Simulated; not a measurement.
**Hg3Pt: one candidate structure**

Aim: relax Hg3Pt from this start, Cu3Au (L1_2) type (Pm-3m, No. 221), and see where it ends.

Computed with an electronic-structure code (DFT PBE, scalar-relativistic, plane waves, PAW, unless a step's input says otherwise).

### Step 1. The structure to begin with

Symmetry: Pm-3m, No. 221, cubic system. Conventional cell: a = 4.454 Å, b = 4.454 Å, c = 4.454 Å, α = 90.00°, β = 90.00°, γ = 90.00°. Hg (site symmetry 4/mmm) has 8 Hg at 3.15 Å and 4 Pt at 3.15 Å as nearest neighbours. Pt (site symmetry m-3m) is surrounded by 12 Hg at 3.15 Å.

Structure file:

```xyz
4
Lattice="4.4543 0.0000 0.0000 0.0000 4.4543 0.0000 0.0000 0.0000 4.4543" Properties=species:S:1:pos:R:3 pbc="T T T"
Hg    0.0000    2.2271    2.2271
Hg    2.2271    0.0000    2.2271
Hg    2.2271    2.2271    0.0000
Pt    0.0000    0.0000    0.0000
```

This is candidate A: Cu3Au (L1_2) type (Pm-3m, No. 221).

### Step 2. A first look at the start (candidate A)

Input file input.yaml:

```yaml
crystal:
  lattice:
    - [4.4542779824, 0.0, 0.0]
    - [0.0, 4.4542779824, 0.0]
    - [0.0, 0.0, 4.4542779824]
  atoms:
    - { symbol: Hg, position: [0.0, 0.5, 0.5] }
    - { symbol: Hg, position: [0.5, 0.0, 0.5] }
    - { symbol: Hg, position: [0.5, 0.5, 0.0] }
    - { symbol: Pt, position: [0.0, 0.0, 0.0] }
basis:
  ecutwfc: 420
kpoints:
  mp_grid: { grid: [4, 4, 4] }
hamiltonian:
  xc: pbe
scf:
  occupations: { method: gaussian, width: 0.1 }
  lower_state_search: "off"
output:
  forces: true
  stress: true
  eigenvalues: true
```

Launch:

```
$ dft run input.yaml --threads 1 --pin off --max-ram 2560MiB --backend cpu --events-out ev --progress --plain --runs-dir out
```

What it wrote (excerpt; [...] marks lines left out):

```text
Warning: RAYON_NUM_THREADS=1 ignored (pool sized by the plan → 1); use --threads N
[...]
Pseudopotentials: kind: paw
Pseudopotential: Hg, paw, valence charge 20, recommended cutoff 420 eV (normal), Hg.paw
Pseudopotential: Pt, paw, valence charge 18, recommended cutoff 420 eV (normal), Pt.paw
Functional definition: PBE
[...]
Crystal: 4 atoms, lattice volume = 88.376 Å³
Basis set: ecut = 420 eV, 1743 PW (Γ), exchange–correlation on 60×60×60 points (8 copies of the dense FFT grid, shifted against one another)
Bands: 47, of which v1, the nominal top of the filled ones, is band 39 counted from 1 (38 counted from 0)
Symmetry: 48 space group operations
Space group: Pm-3m (ITA 221), of the structure as read, at distance tolerance 4.5e-5 Å
[...]
SCF converged after 7 iterations
Free energy (F): -53962.446146 eV
[...]
E sigma→0 (E₀):  -53962.438247 eV
Entropy (-TS):   -0.015798 eV (-3.950 meV/atom)
Fermi energy:    15.724964 eV
[...]
--- Forces (eV/Å), atoms counted from 1 ---
  atom   1  Hg     0.00000000     0.00000000     0.00000000
  atom   2  Hg     0.00000000    -0.00000000    -0.00000000
  atom   3  Hg     0.00000000    -0.00000000     0.00000000
  atom   4  Pt     0.00000000     0.00000000     0.00000000
[...]
--- Stress (GPa, compression-positive) ---
       -5.227277      -0.000000       0.000000
        0.000000      -5.227277       0.000000
        0.000000       0.000000      -5.227277
  P = ⅓ Tr σ = -5.2273 GPa (-52.273 kbar)
--- Band table (eV; the first three rows and the last of 10) ---
[...]
```

Run time: 1.1 s. Hardware: 1 thread of Intel Xeon 6975P-C (Granite Rapids), shared host; peak memory 0.37 GiB.

Read-out: pressure -5.2 GPa, largest force 0.00 eV/Å, gap on this mesh none (metal). With stress or forces this large, a rough relaxation on a coarse mesh goes ahead of the careful one.

### Step 3. A loose first relaxation (candidate A)

input.yaml, as its differences from that of step 2:

```diff
@@ -23 +23,6 @@
   eigenvalues: true
+relax:
+  adjacent_minimum: "off"
+  f_tol: 0.04
+  max_steps: 70
+  cell: { stress_tol: 0.4 }
```

Launch:

```
$ dft run input.yaml --threads 1 --pin off --max-ram 2560MiB --backend cpu --events-out ev --progress --plain --runs-dir out
```

What it wrote:

```text
Warning: RAYON_NUM_THREADS=1 ignored (pool sized by the plan → 1); use --threads N
Engine: dft, x86_64-unknown-linux-gnu
Pseudopotentials: kind: paw
Pseudopotential: Hg, paw, valence charge 20, recommended cutoff 420 eV (normal), Hg.paw
Pseudopotential: Pt, paw, valence charge 18, recommended cutoff 420 eV (normal), Pt.paw
Functional definition: PBE
  parameter kappa = 0.804
  parameter beta = 0.06672455060314922
  exchange = pbe_x(kappa = kappa, mu = beta*pi^2/3)
  correlation = pbe_c(beta = beta)
Crystal: 4 atoms, lattice volume = 88.376 Å³
Basis set: ecut = 420 eV, 1743 PW (Γ), exchange–correlation on 60×60×60 points (8 copies of the dense FFT grid, shifted against one another)
Bands: 47, of which v1, the nominal top of the filled ones, is band 39 counted from 1 (38 counted from 0)
Symmetry: 48 space group operations
Space group: Pm-3m (ITA 221), of the structure as read, at distance tolerance 4.5e-5 Å
k-points: 10 of 64
Non-local potential: Hg, projectors of the file, l = 0: 3, l = 1: 2, l = 2: 2, l = 3: 1
Non-local potential: Pt, projectors of the file, l = 0: 3, l = 1: 2, l = 2: 2, l = 3: 1
PAW form: soft (Blöchl's): semilocal exchange-correlation on the pseudo side does not see the compensation charge
PAW one-centre angular grid: Hg, 590 points (default); XC on 64 Gauss nodes
PAW one-centre angular grid: Pt, 590 points (default); XC on 64 Gauss nodes
Initial density: superposition of atomic densities (neutral atoms: chi_scale 0, normalization atom), corrected by the library's trained network
Initial wavefunctions: pseudopotential atomic-orbital guess
Functional: x = pbe(κ = 0.804, μ = 0.2195149727645171), c = pbe(β = 0.06672455060314922)
SCF iter   1: F=—  HF=-53962.443515 eV  |F-HF|=—  |Δ(HF+E_count)|=         —  Δρ=2.27e-3  dr2=4.77e-3  ethr=1.77e-3  ⟨swp⟩=6.9  Hψ=1648  notcnv=0  defer=5
preconditioner: auto → Kerker (q_TF=auto, 2.672 Å⁻¹)  [metal: Δε(μ)=0.105 eV  Ē_g=10.514 eV  σ=0.100 eV  W_gap=0.45  n_scr=26 (ndim 8)  ℏωp=26.8 eV  f_vac=0.000  D(μ)=3.21/eV (n_scr^D=26)]
SCF iter   2: F=—  HF=-53962.446368 eV  |F-HF|=—  |Δ(HF+E_count)|=   2.85e-3  Δρ=1.32e-3  dr2=2.05e-3  ethr=6.12e-6  ⟨swp⟩=2.2  Hψ=789  notcnv=0  defer=9
SCF iter   3: F=—  HF=-53962.446269 eV  |F-HF|=—  |Δ(HF+E_count)|=   9.86e-5  Δρ=3.47e-4  dr2=2.91e-4  ethr=2.63e-6  ⟨swp⟩=1.8  Hψ=506  notcnv=0  defer=9
SCF iter   4: F=—  HF=-53962.446193 eV  |F-HF|=—  |Δ(HF+E_count)|=   7.69e-5  Δρ=1.32e-4  dr2=3.39e-5  ethr=3.74e-7  ⟨swp⟩=2.0  Hψ=664  notcnv=0  defer=9
SCF iter   5: F=—  HF=-53962.446146 eV  |F-HF|=—  |Δ(HF+E_count)|=   4.68e-5  Δρ=3.49e-5  dr2=1.12e-6  ethr=4.34e-8  ⟨swp⟩=2.0  Hψ=671  notcnv=0  defer=9
SCF iter   6: F=—  HF=-53962.446146 eV  |F-HF|=—  |Δ(HF+E_count)|=   5.04e-7  Δρ=1.26e-5  dr2=1.27e-7  ethr=1.43e-9  ⟨swp⟩=2.0  Hψ=785  notcnv=0  defer=9
SCF iter   7: F=-53962.446146 eV  HF=-53962.446146 eV  |F-HF|=3.71e-10  |Δ(HF+E_count)|=   5.07e-8  Δρ=2.82e-6  dr2=9.25e-9  ethr=1.28e-10  ⟨swp⟩=8.8  Hψ=1605  notcnv=0
SCF 1 converged in 7 iterations: F = -53962.446146 eV  dr2 = 9.25e-9
relax step   1: F+E_penalty+E_count = -53962.44614629 eV  Δ(F+E_penalty+E_count) = +0.000e0 eV  max|allowed force component| = 2.750e-28 eV/Å  Δτ_max = 0.0000 Å  P = -5.227 GPa  Ω = 88.376 Å³  (7 SCF iters, dr2 threshold 1.00e-7 eV, accepted)
Crystal: 4 atoms, lattice volume = 77.760 Å³
Basis set: ecut = 420 eV, 1503 PW (Γ), exchange–correlation on 60×60×60 points (8 copies of the dense FFT grid, shifted against one another)
Initial density: handed on by an earlier stage of this run
Initial wavefunctions: those handed on with the density
iter 1 solved again at ethr=6.18e-5 eV; its pass at ethr=3.10e-3 eV (dr2=4.82e-2 eV) is discarded
SCF iter   1: F=—  HF=-53962.550286 eV  |F-HF|=—  |Δ(HF+E_count)|=         —  Δρ=7.61e-3  dr2=5.07e-2  ethr=6.18e-5  ⟨swp⟩=1.5  Hψ=2052  notcnv=0
preconditioner: auto → Kerker (q_TF=auto, 2.730 Å⁻¹)  [metal: Δε(μ)=0.040 eV  Ē_g=11.395 eV  σ=0.100 eV  W_gap=0.22  n_scr=26 (ndim 8)  ℏωp=28.6 eV  f_vac=0.000  D(μ)=3.98/eV (n_scr^D=32)]
SCF iter   2: F=—  HF=-53962.541614 eV  |F-HF|=—  |Δ(HF+E_count)|=   8.67e-3  Δρ=4.21e-3  dr2=1.56e-2  ethr=6.18e-5  ⟨swp⟩=1.0  Hψ=470  notcnv=0
SCF iter   3: F=—  HF=-53962.538464 eV  |F-HF|=—  |Δ(HF+E_count)|=   3.15e-3  Δρ=8.20e-4  dr2=2.86e-4  ethr=2.00e-5  ⟨swp⟩=2.1  Hψ=692  notcnv=0
SCF iter   4: F=—  HF=-53962.538577 eV  |F-HF|=—  |Δ(HF+E_count)|=   1.13e-4  Δρ=1.54e-4  dr2=2.23e-5  ethr=3.66e-7  ⟨swp⟩=2.7  Hψ=834  notcnv=0
SCF iter   5: F=—  HF=-53962.538579 eV  |F-HF|=—  |Δ(HF+E_count)|=   1.37e-6  Δρ=4.48e-5  dr2=1.16e-6  ethr=2.86e-8  ⟨swp⟩=2.4  Hψ=724  notcnv=0
SCF iter   6: F=-53962.538579 eV  HF=-53962.538579 eV  |F-HF|=1.37e-8  |Δ(HF+E_count)|=   2.87e-7  Δρ=1.11e-5  dr2=9.37e-8  ethr=5.13e-10  ⟨swp⟩=5.3  Hψ=1842  notcnv=0
SCF 2 converged in 6 iterations: F = -53962.538579 eV  dr2 = 9.37e-8
relax step   2: F+E_penalty+E_count = -53962.53857891 eV  Δ(F+E_penalty+E_count) = -9.243e-2 eV  max|allowed force component| = 7.971e-30 eV/Å  Δτ_max = 0.0000 Å  P = +4.451 GPa  Ω = 77.760 Å³  energy of the carried Pulay correction = +3.487e-3 eV  (6 SCF iters, dr2 threshold 4.00e-7 eV, accepted)
Crystal: 4 atoms, lattice volume = 82.307 Å³
Basis set: ecut = 420 eV, 1575 PW (Γ), exchange–correlation on 60×60×60 points (8 copies of the dense FFT grid, shifted against one another)
iter 1 solved again at ethr=9.36e-6 eV; its pass at ethr=3.10e-3 eV (dr2=7.30e-3 eV) is discarded
SCF iter   1: F=—  HF=-53962.580187 eV  |F-HF|=—  |Δ(HF+E_count)|=         —  Δρ=2.92e-3  dr2=7.66e-3  ethr=9.36e-6  ⟨swp⟩=1.7  Hψ=2241  notcnv=0
preconditioner: auto → Kerker (q_TF=auto, 2.704 Å⁻¹)  [metal: Δε(μ)=0.090 eV  Ē_g=11.041 eV  σ=0.100 eV  W_gap=0.46  n_scr=26 (ndim 8)  ℏωp=27.8 eV  f_vac=0.000  D(μ)=3.45/eV (n_scr^D=26)]
SCF iter   2: F=—  HF=-53962.578790 eV  |F-HF|=—  |Δ(HF+E_count)|=   1.40e-3  Δρ=1.60e-3  dr2=2.33e-3  ethr=9.36e-6  ⟨swp⟩=1.0  Hψ=470  notcnv=0
SCF iter   3: F=—  HF=-53962.578301 eV  |F-HF|=—  |Δ(HF+E_count)|=   4.89e-4  Δρ=3.38e-4  dr2=7.61e-5  ethr=2.99e-6  ⟨swp⟩=2.1  Hψ=690  notcnv=0
SCF iter   4: F=—  HF=-53962.578286 eV  |F-HF|=—  |Δ(HF+E_count)|=   1.51e-5  Δρ=5.62e-5  dr2=3.50e-6  ethr=9.76e-8  ⟨swp⟩=2.6  Hψ=806  notcnv=0
SCF iter   5: F=—  HF=-53962.578286 eV  |F-HF|=—  |Δ(HF+E_count)|=   4.94e-7  Δρ=1.86e-5  dr2=5.33e-7  ethr=4.49e-9  ⟨swp⟩=2.0  Hψ=606  notcnv=0
SCF iter   6: F=-53962.578286 eV  HF=-53962.578286 eV  |F-HF|=1.90e-8  |Δ(HF+E_count)|=   1.59e-8  Δρ=6.79e-6  dr2=4.75e-8  ethr=5.13e-10  ⟨swp⟩=5.1  Hψ=1592  notcnv=0
SCF 3 converged in 6 iterations: F = -53962.578286 eV  dr2 = 4.75e-8
relax step   3: F+E_penalty+E_count = -53962.57828605 eV  Δ(F+E_penalty+E_count) = -3.971e-2 eV  max|allowed force component| = 5.851e-29 eV/Å  Δτ_max = 0.0000 Å  P = -1.160 GPa  Ω = 82.307 Å³  energy of the carried Pulay correction = +1.940e-3 eV  (6 SCF iters, dr2 threshold 4.00e-7 eV, accepted)
Crystal: 4 atoms, lattice volume = 81.190 Å³
iter 1 solved again at ethr=6.72e-7 eV; its pass at ethr=3.10e-3 eV (dr2=5.24e-4 eV) is discarded
SCF iter   1: F=—  HF=-53962.582872 eV  |F-HF|=—  |Δ(HF+E_count)|=         —  Δρ=7.29e-4  dr2=4.69e-4  ethr=6.72e-7  ⟨swp⟩=1.7  Hψ=2002  notcnv=0
preconditioner: auto → Kerker (q_TF=auto, 2.710 Å⁻¹)  [metal: Δε(μ)=0.073 eV  Ē_g=11.113 eV  σ=0.100 eV  W_gap=0.38  n_scr=26 (ndim 8)  ℏωp=28.0 eV  f_vac=0.000  D(μ)=3.63/eV (n_scr^D=26)]
SCF iter   2: F=—  HF=-53962.582796 eV  |F-HF|=—  |Δ(HF+E_count)|=   7.60e-5  Δρ=3.99e-4  dr2=1.42e-4  ethr=6.02e-7  ⟨swp⟩=1.0  Hψ=470  notcnv=0
SCF iter   3: F=—  HF=-53962.582745 eV  |F-HF|=—  |Δ(HF+E_count)|=   5.09e-5  Δρ=8.26e-5  dr2=3.84e-6  ethr=1.82e-7  ⟨swp⟩=2.1  Hψ=691  notcnv=0
iter 4 did not close the SCF: its close was put off for the readings that it lacked (scf_convergence_deferred on its scf_iter line)
SCF iter   4: F=-53962.582746 eV  HF=-53962.582746 eV  |F-HF|=1.76e-8  |Δ(HF+E_count)|=   1.10e-6  Δρ=1.37e-5  dr2=1.88e-7  ethr=4.93e-9  ⟨swp⟩=2.6  Hψ=836  notcnv=0
iter 5 did not close the SCF: its close was put off for the readings that it lacked (scf_convergence_deferred on its scf_iter line)
SCF iter   5: F=-53962.582746 eV  HF=-53962.582746 eV  |F-HF|=7.96e-9  |Δ(HF+E_count)|=   2.80e-8  Δρ=4.21e-6  dr2=2.31e-8  ethr=2.41e-10  ⟨swp⟩=2.6  Hψ=740  notcnv=0
SCF iter   6: F=-53962.582746 eV  HF=-53962.582746 eV  |F-HF|=7.71e-10  |Δ(HF+E_count)|=   1.46e-9  Δρ=1.27e-6  dr2=2.38e-9  ethr=2.97e-11  ⟨swp⟩=2.0  Hψ=1171  notcnv=0
SCF 4 converged in 6 iterations: F = -53962.582746 eV  dr2 = 2.38e-9
relax step   4: F+E_penalty+E_count = -53962.58274636 eV  Δ(F+E_penalty+E_count) = -4.460e-3 eV  max|allowed force component| = 2.439e-29 eV/Å  Δτ_max = 0.0000 Å  P = +0.009 GPa  Ω = 81.190 Å³  energy of the carried Pulay correction = +2.312e-3 eV  (6 SCF iters, dr2 threshold 4.00e-7 eV, accepted)
Initial wavefunctions: pseudopotential atomic-orbital guess (no wavefunctions were taken with the density)
iter 1 solved again at ethr=2.27e-8 eV; its pass at ethr=3.10e-3 eV (dr2=1.77e-5 eV) is discarded
SCF iter   1: F=—  HF=-53962.580198 eV  |F-HF|=—  |Δ(HF+E_count)|=         —  Δρ=2.38e-4  dr2=7.74e-6  ethr=2.27e-8  ⟨swp⟩=3.0  Hψ=2818  notcnv=0
preconditioner: auto → Kerker (q_TF=auto, 2.710 Å⁻¹)  [metal: Δε(μ)=0.076 eV  Ē_g=11.118 eV  σ=0.100 eV  W_gap=0.40  n_scr=26 (ndim 8)  ℏωp=28.0 eV  f_vac=0.000  D(μ)=3.60/eV (n_scr^D=26)]
SCF iter   2: F=—  HF=-53962.580169 eV  |F-HF|=—  |Δ(HF+E_count)|=   2.95e-5  Δρ=1.24e-4  dr2=1.89e-6  ethr=9.92e-9  ⟨swp⟩=2.0  Hψ=824  notcnv=0
SCF iter   3: F=—  HF=-53962.580187 eV  |F-HF|=—  |Δ(HF+E_count)|=   1.83e-5  Δρ=1.53e-5  dr2=4.70e-8  ethr=2.42e-9  ⟨swp⟩=2.0  Hψ=804  notcnv=0
iter 4 did not close the SCF: its close was put off for the readings that it lacked (scf_convergence_deferred on its scf_iter line)
SCF iter   4: F=-53962.580187 eV  HF=-53962.580187 eV  |F-HF|=1.46e-11  |Δ(HF+E_count)|=   2.64e-8  Δρ=1.04e-6  dr2=5.87e-10  ethr=6.03e-11  ⟨swp⟩=2.0  Hψ=686  notcnv=0
iter 5 did not close the SCF: its close was put off for the readings that it lacked (scf_convergence_deferred on its scf_iter line)
SCF iter   5: F=-53962.580187 eV  HF=-53962.580187 eV  |F-HF|=2.91e-11  |Δ(HF+E_count)|=  2.33e-10  Δρ=2.26e-7  dr2=4.26e-11  ethr=1.00e-12  ⟨swp⟩=1.9  Hψ=555  notcnv=0
SCF iter   6: F=-53962.580187 eV  HF=-53962.580187 eV  |F-HF|=0.00e0  |Δ(HF+E_count)|=  1.46e-11  Δρ=7.82e-8  dr2=6.60e-12  ethr=1.00e-12  ⟨swp⟩=2.2  Hψ=1072  notcnv=0
SCF 5 converged in 6 iterations: F = -53962.580187 eV  dr2 = 6.60e-12
relax step   5: F+E_penalty+E_count = -53962.58018686 eV  Δ(F+E_penalty+E_count) = +2.560e-3 eV  max|allowed force component| = 6.048e-30 eV/Å  Δτ_max = 0.0000 Å  P = +0.013 GPa  Ω = 81.190 Å³  stress off target by 1.26e-2 GPa  SCF on the basis re-selected at this cell (its energy is not comparable with the rows above)  (6 SCF iters)
basis re-selected at this cell: Δ(F+E_penalty+E_count) = +2.560e-3 eV, ΔP = +0.004 GPa vs the last step (what re-selecting the basis moved, of the pressure what is left beyond the Pulay correction that the steps carried, after the strain that the cell walked since its last selection, with what the two solves' SCF thresholds leave and, on support functions, any second-order correction that the steps lacked; it is no measure of the basis error at this ecutwfc). This SCF's stress stands 1.26e-2 GPa from its target on what of the cell is left free (relax.cell.stress_tol is 4.00e-1 GPa) and its largest allowed force component is 6.05e-30 eV/Å (relax.f_tol is 4.00e-2 eV/Å): within both
SCF converged after 6 iterations
Free energy (F): -53962.580187 eV
Harris-Foulkes:  -53962.580187 eV  (|F-HF|=0.00e0)
Internal energy: -53962.562208 eV  (E = F + TS)
E sigma→0 (E₀):  -53962.571197 eV
Entropy (-TS):   -0.017979 eV (-4.495 meV/atom)
Fermi energy:    17.676212 eV
--- Per-component energies (eV) ---
  E_band       = -1234.992315
  E_kinetic    = 2448.004668
  E_local      = -8624.903461  (includes V_loc(G=0)·N_el)
  E_nonlocal   = 418.179003
  E_hartree    = 3611.450947
  E_xc         = -922.874117
  E_vxc        = -1089.628240  (∫ρ·V_xc dr)
  E_paw        = -39286.045593  (= ΣΔE_a)
  E_vpaw       = -1609.549222  (= ΣTr[D̂ρ^β])
  E_aug_tail   = 0.002908  (compensation charges beyond the density's cutoff)
  E_ewald      = -11606.376563
  E_smearing   = -0.017979  (= −TS)
  E_closure    = 0.000000  (closes the sum)
  Σ components = -53962.580187   (vs F -53962.580187, Δ=0.00e0)
--- Forces (eV/Å), atoms counted from 1 ---
  atom   1  Hg     0.00000000     0.00000000     0.00000000
  atom   2  Hg     0.00000000    -0.00000000     0.00000000
  atom   3  Hg    -0.00000000    -0.00000000    -0.00000000
  atom   4  Pt    -0.00000000     0.00000000    -0.00000000
  max |Σ_I F_I| component: 9.47e-30 eV/Å
--- Stress (GPa, compression-positive) ---
        0.012595       0.000000      -0.000000
        0.000000       0.012595       0.000000
       -0.000000       0.000000       0.012595
  P = ⅓ Tr σ = 0.0126 GPa (0.126 kbar)
--- Band table (eV; the first three rows and the last of 10) ---
  k-point 0: bands = ["-97.5934", "-97.5906", "-97.5906", "-79.8924", "-46.0872", "-46.0872", "-46.0872", "-46.0179", "-46.0179", "-46.0179", "-46.0146", "-46.0146", "-46.0146", "-34.1578", "-34.1578", "-34.1578", "7.7125", "8.8757", "9.1483", "9.1483", "9.1483", "9.4011", "9.4011", "10.5591", "10.5591", "10.5591", "11.1103", "11.1103", "11.6081", "11.7673", "11.7673", "11.7673", "15.2491", "15.2491", "16.0941", "16.0941", "16.0941", "17.4613", "17.4613", "17.4613", "19.7489", "19.7489", "20.8794", "25.1657", "25.1657", "25.1657", "25.8030"]
  k-point 1: bands = ["-97.5930", "-97.5910", "-97.5906", "-79.8924", "-46.0851", "-46.0851", "-46.0831", "-46.0190", "-46.0190", "-46.0189", "-46.0180", "-46.0156", "-46.0156", "-34.1583", "-34.1579", "-34.1579", "8.2775", "9.1542", "9.2503", "9.4022", "9.4022", "9.5342", "9.7030", "10.4395", "10.5996", "10.5996", "10.8917", "11.1247", "11.2499", "11.2499", "11.3965", "11.7677", "13.6420", "15.2361", "15.3959", "15.3959", "15.9147", "16.0671", "18.9809", "18.9809", "19.1432", "20.3686", "24.0906", "24.1881", "24.1881", "24.6623", "24.8522"]
  k-point 2: bands = ["-97.5925", "-97.5916", "-97.5906", "-79.8924", "-46.0828", "-46.0828", "-46.0784", "-46.0238", "-46.0208", "-46.0208", "-46.0181", "-46.0161", "-46.0161", "-34.1588", "-34.1579", "-34.1579", "9.0902", "9.3782", "9.5418", "9.9486", "9.9816", "9.9816", "10.1706", "10.2647", "10.2647", "10.2938", "10.8254", "10.8254", "10.9602", "10.9942", "11.0475", "11.2005", "11.7681", "14.9886", "14.9886", "15.2203", "15.6487", "16.0409", "18.5929", "20.3000", "21.5318", "21.5318", "21.6564", "21.6564", "23.6789", "24.6586", "28.9995"]
  k-point 9: bands = ["-97.5915", "-97.5915", "-97.5915", "-79.8924", "-46.1179", "-46.0585", "-46.0585", "-46.0407", "-46.0407", "-46.0407", "-46.0012", "-46.0012", "-46.0012", "-34.1583", "-34.1583", "-34.1583", "9.0013", "9.0013", "9.0013", "9.0735", "10.0448", "10.0448", "10.0448", "10.5365", "10.5365", "10.5365", "10.8491", "10.8491", "11.6076", "11.6076", "11.6076", "14.3886", "14.3886", "14.3886", "15.2555", "16.0042", "16.0042", "16.0613", "16.0613", "16.0613", "18.1506", "18.1506", "18.1506", "18.6153", "30.1142", "30.3622", "30.3622"]
--- Relaxed structure (4 steps of the walk, 4 accepted, 1 SCFs on fresh bases) ---
  F+E_penalty+E_count = -53962.58018686 eV   max|allowed force component| = 6.048e-30 eV/Å   (the final SCF, on the basis selected at the relaxed cell)
  cell:  # Å, volume = 81.1905 Å³
    - [4.33013758374347, -7.051712244292848e-34, -1.0913603018194335e-33]
    - [6.520075332560942e-35, 4.33013758374347, -1.2839532962581572e-34]
    - [6.419766481290792e-35, -1.2839532962581572e-34, 4.33013758374347]
  atoms:
    - { symbol: Hg, position: [2.2051256691174794e-33, 0.5, 0.5] }
    - { symbol: Hg, position: [0.5, -7.3504188970574755e-34, 0.5] }
    - { symbol: Hg, position: [0.5, 0.5, -1.729510328719082e-34] }
    - { symbol: Pt, position: [-1.0232936111595268e-33, 7.638670618510252e-34, -5.765034429065628e-35] }
```

It took 6.4 s on 1 thread of Intel Xeon 6975P-C (Granite Rapids), shared host; peak memory 0.38 GiB.

Step by step:

| step | E - E(step 1) (eV/cell) | largest force component (eV/Å) | pressure (GPa) | volume (Å³) |
| --- | --- | --- | --- | --- |
| 1 | 0.0000 | 0.0000 | -5.23 | 88.38 |
| 2 | -0.0924 | 0.0000 | 4.45 | 77.76 |
| 3 | -0.1321 | 0.0000 | -1.16 | 82.31 |
| 4 | -0.1366 | 0.0000 | 0.01 | 81.19 |
| 5 | -0.1340 | 0.0000 | 0.01 | 81.19 |

Step 1 is the start. Step 5 repeats the geometry before it on a plane-wave basis chosen anew for that cell, so its energy need not be comparable with the rows above.

|  | before | after | change |
| --- | --- | --- | --- |
| a (Å) | 4.454 | 4.330 | -2.8 % |
| b (Å) | 4.454 | 4.330 | -2.8 % |
| c (Å) | 4.454 | 4.330 | -2.8 % |
| volume (Å³/atom) | 22.09 | 20.30 | -8.1 % |
| shortest distance (Å) | 3.150 | 3.062 | -2.8 % |
| space group (0.01 Å) | Pm-3m | Pm-3m | same |

Forces and stress were held to the start's 48 operations: a distortion of lower symmetry was not tested.

(Part 1 of 3 ends here.)
